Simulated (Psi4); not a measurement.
**SiCl3F (SMILES F[Si](Cl)(Cl)Cl), step by step**

Aim: a structure relaxation (singlet SiCl3F, r2SCAN-3c/def2-mTZVPP), then the energy (doublet SiCl3F+, U-r2SCAN-3c/def2-mTZVPP), then a geometry optimisation (doublet SiCl3F+, U-r2SCAN-3c/def2-mTZVPP), then the energy (singlet SiCl3F, r2SCAN-3c/def2-mTZVPP) of Cl3FSi. 

Program for the calculation: Psi4 1.11.

## 1. The structure to begin with

SiCl3F has 5 atoms, charge 0, and is taken as a singlet. SMILES: `F[Si](Cl)(Cl)Cl`. All atoms were displaced at random from a relaxed shape. The run starts from this shape.

Bond lengths: F1–Si2 1.470 Å, Si2–Cl3 2.136 Å, Si2–Cl4 2.008 Å, Si2–Cl5 1.895 Å. Angles: F1–Si2–Cl3 102.9°, F1–Si2–Cl4 109.8°, F1–Si2–Cl5 113.0°, Cl3–Si2–Cl4 108.4°, Cl3–Si2–Cl5 112.2°, Cl4–Si2–Cl5 110.2°.

## 2. A structure relaxation at r2SCAN-3c/def2-mTZVPP (density fitting) (run 1)

Input file job.in:

```
memory 1600 mb

molecule {
  F      1.57316298    -1.60210036     1.90927723
  Si     0.26222218    -0.03845593     0.02385590
  Cl    -3.09386717     1.08881862     1.96208941
  Cl    -0.73106134    -2.17601396    -2.95017429
  Cl     2.20618911     2.76674991    -1.06049540
  units au
  symmetry c1
}


result, w = optimize("r2scan-3c", return_wfn=True)
```

The run is started by

```sh
$ psi4 -n 1 job.in job.out
```

job.out:

```text
Psi4 1.11 release

gradient() will perform analytic gradient computation.

   => Loading Basis Set <=

    Name: DEF2-MTZVPP
    Role: ORBITAL
    Keyword: BASIS

   => R2SCAN3C: Empirical Dispersion <=

        a1 =       0.420000
        a2 =       5.650000
       alp =      16.000000
        s6 =       1.000000
        s8 =       0.000000
        s9 =       2.000000
        ga =       2.000000
        gc =       1.000000
        wf =       6.000000

         ---------------------------------------------------------
                                   SCF
                              RKS Reference
                        1 Threads,   1525 MiB Core
         ---------------------------------------------------------

  ==> Geometry <==

    Molecular point group: c1
    Full point group: C1

    Geometry (in Bohr), charge = 0, multiplicity = 1:

       Center              X                  Y                   Z               Mass
    ------------   -----------------  -----------------  -----------------  -----------------
         F            1.700773353408    -1.781311123438     2.137717034162    18.998403162730
         SI           0.389832553408    -0.217666693438     0.252295704162    27.976926534650
         CL          -2.966256796592     0.909607856562     2.190529214162    34.968852682000
         CL          -0.603450966592    -2.355224723438    -2.721734485838    34.968852682000
         CL           2.333799483408     2.587539146562    -0.832055595838    34.968852682000

  Running in c1 symmetry.

  Rotational constants: A =      0.06661  B =      0.06096  C =      0.04409 [cm^-1]
  Rotational constants: A =   1996.88595  B =   1827.39879  C =   1321.79131 [MHz]
  Nuclear repulsion =  457.847716639682289

  Charge       = 0
  Multiplicity = 1
  Electrons    = 74
  Nalpha       = 37
  Nbeta        = 37

  ==> Algorithm <==

  SCF Algorithm Type is DF.
  DIIS enabled.
  MOM disabled.
  Fractional occupation disabled.
  Guess Type is SAD.
  Energy threshold   = 1.00e-08
  Density threshold  = 1.00e-08
  Integral threshold = 1.00e-12

  ==> Primary Basis <==

  Basis Set: DEF2-MTZVPP
    Blend: DEF2-MTZVPP
    Number of shells: 54
    Number of basis functions: 132
    Number of Cartesian functions: 142
    Spherical Harmonics?: true
    Max angular momentum: 2

  ==> DFT Potential <==

   => LibXC <=

    Version 7.1.2

   => Composite Functional: R2SCAN3C <=

    Deriv               =              1
    GGA                 =           TRUE
    Meta                =           TRUE

    Exchange Hybrid     =          FALSE
    MP2 Hybrid          =          FALSE

   => Exchange Functionals <=

    1.0000   XC_MGGA_X_R2SCAN

   => Correlation Functionals <=

    1.0000   XC_MGGA_C_R2SCAN

   => LibXC Density Thresholds  <==

    XC_MGGA_C_R2SCAN:  1.00E-15
    XC_MGGA_X_R2SCAN:  1.00E-11

   => Molecular Quadrature <=

    Radial Scheme          =       TREUTLER
    Pruning Scheme         =           NONE
    Nuclear Scheme         =       TREUTLER

    Blocking Scheme        =         OCTREE
    BS radius alpha        =              1
    Pruning alpha          =              1
    Radial Points          =             75
    Spherical Points       =            302
    Total Points           =         106210
    Total Blocks           =            859
    Max Points             =            256
    Max Functions          =            122
    Weights Tolerance      =       1.00E-15

   => Loading Basis Set <=

    Name: (DEF2-MTZVPP AUX)
    Role: JKFIT
    Keyword: DF_BASIS_SCF

  ==> Integral Setup <==

  DFHelper Memory: AOs need 0.080 GiB; user supplied 0.382 GiB.
  SCF_SUBTYPE=INCORE selected. In-core MEM_DF algorithm will be used.
  Using in-core AOs.

  ==> MemDFJK: Density-Fitted J/K Matrices <==

    J tasked:                   Yes
    K tasked:                    No
    wK tasked:                   No
    Memory [MiB]:               390
    Algorithm:                 Core
    Schwarz Cutoff:           1E-12
    Mask sparsity (%):       3.9027
    Fitting Condition:        1E-10

   => Auxiliary Basis Set <=

  Basis Set: (DEF2-MTZVPP AUX)
    Blend: DEF2-UNIVERSAL-JKFIT
    Number of shells: 177
    Number of basis functions: 589
    Number of Cartesian functions: 713
    Spherical Harmonics?: true
    Max angular momentum: 4

  Cached 100.0% of DFT collocation blocks in 0.736 [GiB].

  Minimum eigenvalue in the overlap matrix is 1.8574115458E-03.
  Reciprocal condition number of the overlap matrix is 3.9480226208E-04.
    Using symmetric orthogonalization.

  ==> Pre-Iterations <==

  SCF Guess: Superposition of Atomic Densities via on-the-fly atomic UHF (no occupation information).

   -------------------------
    Irrep   Nso     Nmo
   -------------------------
     A        132     132
   -------------------------
    Total     132     132
   -------------------------

  ==> Iterations <==

                           Total Energy        Delta E     RMS |[F,P]|

[... 1 line left out ...]
   @DF-RKS iter   1: -1769.95322124333234    2.62339e-01   4.39284e-03 DIIS/ADIIS
[... 4 lines left out ...]
   @DF-RKS iter   6: -1770.06297683173352   -1.49946e-05   1.47395e-05 DIIS
[... 4 lines left out ...]
   @DF-RKS iter  11: -1770.06297864407202   -6.68479e-11   1.16490e-08 DIIS
[... 38 lines left out ...]
    Nuclear Repulsion Energy =            457.8477166396822895
[... 4 lines left out ...]
    VV10 Nonlocal Energy =                  0.0000000000000000
[... 91 lines left out ...]
    Weights Tolerance      =       1.00E-15
[... 137 lines left out ...]
    Weights Tolerance      =       1.00E-15
[... 61 lines left out ...]
   @DF-RKS iter   3: -1770.08083708368622   -2.88934e-03   5.76861e-05 DIIS
[... 4 lines left out ...]
   @DF-RKS iter   8: -1770.08086566901670   -1.87424e-09   1.16198e-07 DIIS
[... 15 lines left out ...]
  @DF-RKS Final Energy: -1770.08086566911788
[... 7 lines left out ...]
    Empirical Dispersion Energy =           0.0032060335121419
[... 18 lines left out ...]
 Dipole Z            :          0.2009565           -0.4123967           -0.2114402
[... 99 lines left out ...]
	  Convergence Criteria     1.00e-06 *    3.00e-04 *             o    1.20e-03 *             o
[... 110 lines left out ...]
   @DF-RKS iter   2: -1770.08374402726895    5.55000e-04   3.81050e-04 DIIS/ADIIS
[... 4 lines left out ...]
   @DF-RKS iter   7: -1770.08514282645501   -6.56155e-09   5.33540e-07 DIIS
[... 10 lines left out ...]
    Final Occupation by Irrep:
[... 12 lines left out ...]
    DFT Exchange-Correlation Energy =    -116.1373286630584687
[... 18 lines left out ...]
 Dipole Y            :         -0.2071157            0.3539224            0.1468067
[... 98 lines left out ...]
	   Step    Total Energy     Delta E     Max Force     RMS Force      Max Disp      RMS Disp
[... 111 lines left out ...]
   @DF-RKS iter   1: -1770.08542920772857   -3.22874e-03   7.86898e-05 DIIS
[... 4 lines left out ...]
   @DF-RKS iter   6: -1770.08550230261517   -9.40463e-09   2.97570e-07 DIIS
[... 10 lines left out ...]
    Final Occupation by Irrep:
[... 12 lines left out ...]
    DFT Exchange-Correlation Energy =    -116.1302309163499018
[... 18 lines left out ...]
 Dipole Y            :         -0.2197959            0.3538078            0.1340119
[... 98 lines left out ...]
	   Step    Total Energy     Delta E     Max Force     RMS Force      Max Disp      RMS Disp
[... 111 lines left out ...]
   @DF-RKS iter   1: -1770.08555397699956   -1.83056e-03   2.73609e-05 DIIS
[... 4 lines left out ...]
   @DF-RKS iter   6: -1770.08556279642812   -1.28011e-09   7.42870e-08 DIIS
[... 15 lines left out ...]
  @DF-RKS Final Energy: -1770.08556279648474
[... 7 lines left out ...]
    Empirical Dispersion Energy =           0.0030292718710881
[... 18 lines left out ...]
 Dipole Z            :          0.2795825           -0.4031666           -0.1235841
[... 99 lines left out ...]
	  Convergence Criteria     1.00e-06 *    3.00e-04 *             o    1.20e-03 *             o
[... 93 lines left out ...]
   @DF-RKS iter   2: -1770.08556888731755    9.80158e-07   1.66179e-05 DIIS
[... 4 lines left out ...]
   @DF-RKS iter   7: -1770.08557158338249   -1.13687e-11   1.07641e-08 DIIS
[... 18 lines left out ...]
    Nuclear Repulsion Energy =            447.6876195508974092
[... 4 lines left out ...]
    VV10 Nonlocal Energy =                  0.0000000000000000
[... 60 lines left out ...]
    Weights Tolerance      =       1.00E-15
[... 126 lines left out ...]
    Weights Tolerance      =       1.00E-15
[... 24 lines left out ...]
   @DF-RKS iter   3: -1770.08557206501541   -5.55888e-07   6.00907e-07 DIIS
[... 4 lines left out ...]
  Energy and wave function converged.
[... 20 lines left out ...]
      38A     -0.043987    39A      0.003905    40A      0.022847
      41A      0.023123    42A      0.113001    43A      0.143866
      44A      0.143901    45A      0.185592    46A      0.193173
[... 28 lines of this table left out ...]
     131A     25.131314   132A     57.027486

    Final Occupation by Irrep:
              A
    DOCC [    37 ]
    NA   [    37 ]
    NB   [    37 ]

  @DF-RKS Final Energy: -1770.08557206826390

   => Energetics <=

    Nuclear Repulsion Energy =            447.6895682187590069
    One-Electron Energy =               -3338.7612470718831901
    Two-Electron Energy =                1237.1105895899577263
    DFT Exchange-Correlation Energy =    -116.1275099833366653
    Empirical Dispersion Energy =           0.0030271782391737
    VV10 Nonlocal Energy =                  0.0000000000000000
    Total Energy =                      -1770.0855720682639003

Computation Completed

Properties will be evaluated at   0.000000,   0.000000,   0.000000 [a0]

Properties computed using the SCF density matrix

 Multipole Moments:

 ------------------------------------------------------------------------------------
     Multipole            Electronic (a.u.)      Nuclear  (a.u.)        Total (a.u.)
 ------------------------------------------------------------------------------------

 L = 1.  Multiply by 2.5417464519 to convert [e a0] to [Debye]
 Dipole X            :          0.2355447           -0.3377654           -0.1022207
 Dipole Y            :         -0.2407451            0.3493932            0.1086481
 Dipole Z            :          0.2805442           -0.4026548           -0.1221106
 Magnitude           :                                                    0.1927809

 ------------------------------------------------------------------------------------

	total time  =          7 seconds =       0.12 minutes

         ------------------------------------------------------------
                                   SCF GRAD
         ------------------------------------------------------------

  ==> Geometry <==

    Molecular point group: c1
    Full point group: C1

    Geometry (in Bohr), charge = 0, multiplicity = 1:

       Center              X                  Y                   Z               Mass
    ------------   -----------------  -----------------  -----------------  -----------------
         F            1.852591909151    -1.913680214210     2.208991851846    18.998403162730
         SI           0.249244601776    -0.256235348644     0.297418631278    27.976926534650
         CL          -2.928062548705     0.942715761953     2.094462637882    34.968852682000
         CL          -0.664886829400    -2.437442681813    -2.730813871056    34.968852682000
         CL           2.387036611031     2.739421624444    -0.801733608761    34.968852682000

  Nuclear repulsion =  447.689568218759007

   => Molecular Quadrature <=

    Radial Scheme          =       TREUTLER
    Pruning Scheme         =           NONE
    Nuclear Scheme         =       TREUTLER

    Blocking Scheme        =         OCTREE
    BS radius alpha        =              1
    Pruning alpha          =              1
    Radial Points          =             75
    Spherical Points       =            302
    Total Points           =         106296
    Total Blocks           =            862
    Max Points             =            256
    Max Functions          =            122
    Weights Tolerance      =       1.00E-15

  -Total Gradient:
     Atom            X                  Y                   Z
    ------   -----------------  -----------------  -----------------
       1        0.000123582297    -0.000115813256     0.000068895936
       2       -0.000080422899     0.000484961087    -0.000200091462
       3       -0.000167127563     0.000025803144    -0.000105003988
       4       -0.000071513776    -0.000041669229    -0.000024392501
       5       -0.000046749199    -0.000145993717     0.000145651983

	total time  =          2 seconds =       0.03 minutes

    			-----------------------------------------

    			 OPTKING 3.0: for geometry optimizations

    			        with contributions from

    			-----------------------------------------

	                            ===> Fragment 1 <==

	 Z (Atomic Numbers)          Masses                          Geom
	       9.000000            18.998403          1.85259191 -1.91368021  2.20899185
	      14.000000            27.976927          0.24924460 -0.25623535  0.29741863
	      17.000000            34.968853         -2.92806255  0.94271576  2.09446264
	      17.000000            34.968853         -0.66488683 -2.43744268 -2.73081387
	      17.000000            34.968853          2.38703661  2.73942162 -0.80173361

	 - Coordinate -           - BOHR/RAD -       - ANG/DEG -
	 R(1,2)           =         2.995323           1.585057
	 R(2,3)           =         3.842152           2.033179
	 R(2,4)           =         3.842329           2.033273
[... 18 lines of this table left out ...]
	 O(5,2,3,4)       =        -0.909915         -52.134271

	        --- Internal Coordinate Step in ANG or DEG, aJ/ANG or AJ/DEG ---
	-------------------------------------------------------------------------------
	           Coordinate      Previous         Force          Change          New
	           ----------      --------        ------          ------        ------
	               R(1,2)       1.58506       -0.00196       -0.00037       1.58469
	               R(2,3)       2.03318       -0.00044       -0.00015       2.03303
	               R(2,4)       2.03327       -0.00044       -0.00028       2.03299
[... 18 lines of this table left out ...]
	           O(5,2,3,4)     -52.13427       -0.00001       -0.07143     -52.20570
	-------------------------------------------------------------------------------

	                                 ==> Convergence Check <==

	Measures of convergence in internal coordinates in au.

	Criteria marked as inactive (o), active & met (*), and active & unmet ( ).

	----------------------------------------------------------------------------------------------
	   Step    Total Energy     Delta E     Max Force     RMS Force      Max Disp      RMS Disp
	----------------------------------------------------------------------------------------------
	  Convergence Criteria     1.00e-06 *    3.00e-04 *             o    1.20e-03 *             o
	----------------------------------------------------------------------------------------------
	     7   -1770.08557207   -4.85e-07 *    2.38e-04 *    9.70e-05 o    1.25e-03      7.48e-04 o  ~
	----------------------------------------------------------------------------------------------

Next Geometry in Ang
	Fragment 1 (Ang)

	    F   0.9797948343  -1.0128324365   1.1693682411
	   Si   0.1319529093  -0.1362856768   0.1574095715
	   Cl  -1.5487104137   0.4992588547   1.1085495398
	   Cl  -0.3514175698  -1.2896384155  -1.4454554936
	   Cl   1.2624826677   1.4498918810  -0.4245382760

    Final optimized geometry and variables:
    Molecular point group: c1
    Full point group: C1

    Geometry (in Bohr), charge = 0, multiplicity = 1:

    F            1.852591909151    -1.913680214210     2.208991851846
    SI           0.249244601776    -0.256235348644     0.297418631278
    CL          -2.928062548705     0.942715761953     2.094462637882
    CL          -0.664886829400    -2.437442681813    -2.730813871056
    CL           2.387036611031     2.739421624444    -0.801733608761

    Psi4 run time: 0:01:19.09

[set-up sections that repeat, and orbital energies of the middle runs, are left out above]
```

Standard output:

```text
Optimizer: Optimization complete!
```

It took 81 s on 1 thread of Intel Xeon at 2.60GHz (Ice Lake), shared host; peak memory 1.1 GiB.

The path in brief:

| step | energy from the first frame kept (eV) | largest force (eV/Å) |
| --- | --- | --- |
| 0 | 0.0000 | 6.0341 |
| 1 | -0.4867 | 2.6827 |
| 2 | -0.6031 | 0.7562 |
| 3 | -0.6129 | 0.2681 |
| 4 | -0.6145 | 0.1238 |
| 5 | -0.6148 | 0.0584 |
| 6 | -0.6148 | 0.0273 |

After the run. Bond lengths: F1–Si2 1.585 Å, Si2–Cl3 2.033 Å, Si2–Cl4 2.033 Å, Si2–Cl5 2.032 Å. Angles: F1–Si2–Cl3 108.5°, F1–Si2–Cl4 108.4°, F1–Si2–Cl5 108.4°, Cl3–Si2–Cl4 110.4°, Cl3–Si2–Cl5 110.5°, Cl4–Si2–Cl5 110.5°.

## 3. The doublet cation: the energy at U-r2SCAN-3c/def2-mTZVPP (density fitting) (run 2)

Input file job.dat:

```
memory 1.6 GB

molecule molecule1 {
  1 2
  F      0.912821    -0.917842     1.048063
  Si     0.064366    -0.040760     0.036502
  Cl    -1.616992     0.593698     0.987457
  Cl    -0.419371    -1.195005    -1.565970
  Cl     1.195637     1.544474    -0.545144
  symmetry c1
}

set reference uks

result = energy("r2scan-3c")
print_variables()
```

The run is started by

```sh
$ psi4 -i job.dat -o job.out -n 1
```

job.out (excerpt; [...] marks lines left out):

```text
[...]
  Running in c1 symmetry.
[...]
  Nuclear repulsion =  447.689544340512271
[...]
  Multiplicity = 2
[...]
  Nalpha       = 37
  Nbeta        = 36
[...]
    Number of basis functions: 132
[...]
   @DF-UKS iter   1: -1769.59942623366669    4.49392e-01   3.59530e-03 DIIS/ADIIS
[...]
   @DF-UKS iter  13: -1769.66429569182583   -4.88210e-08   6.36408e-07 DIIS
[...]
   @S^2 Observed:                7.533376618E-01
[...]
  @DF-UKS Final Energy: -1769.66429569182583
   => Energetics <=
    Nuclear Repulsion Energy =            447.6895443405122705
    One-Electron Energy =               -3321.8494976829351799
    Two-Electron Energy =                1220.2462631701750979
    DFT Exchange-Correlation Energy =    -115.7536793635566994
    Empirical Dispersion Energy =           0.0030738439787188
    VV10 Nonlocal Energy =                  0.0000000000000000
    Total Energy =                      -1769.6642956918258278
  UHF NO Occupations:
  HONO-2 :   35  A 1.9994718
  HONO-1 :   36  A 1.9994689
[...]
 Multipole Moments:
 ------------------------------------------------------------------------------------
     Multipole            Electronic (a.u.)      Nuclear  (a.u.)        Total (a.u.)
 ------------------------------------------------------------------------------------
 L = 1.  Multiply by 2.5417464519 to convert [e a0] to [Debye]
 Dipole X            :         -0.0418250           -0.3377656           -0.3795906
 Dipole Y            :          0.0414878            0.3493931            0.3908809
 Dipole Z            :         -0.0495457           -0.4026548           -0.4522005
 Magnitude           :                                                    0.7080694
[...]
```

Run time: 23 s. Hardware: 1 thread of Intel Xeon at 2.60GHz (Ice Lake), shared host; peak memory 1 GiB.

(Continued in part 2 of 2.)
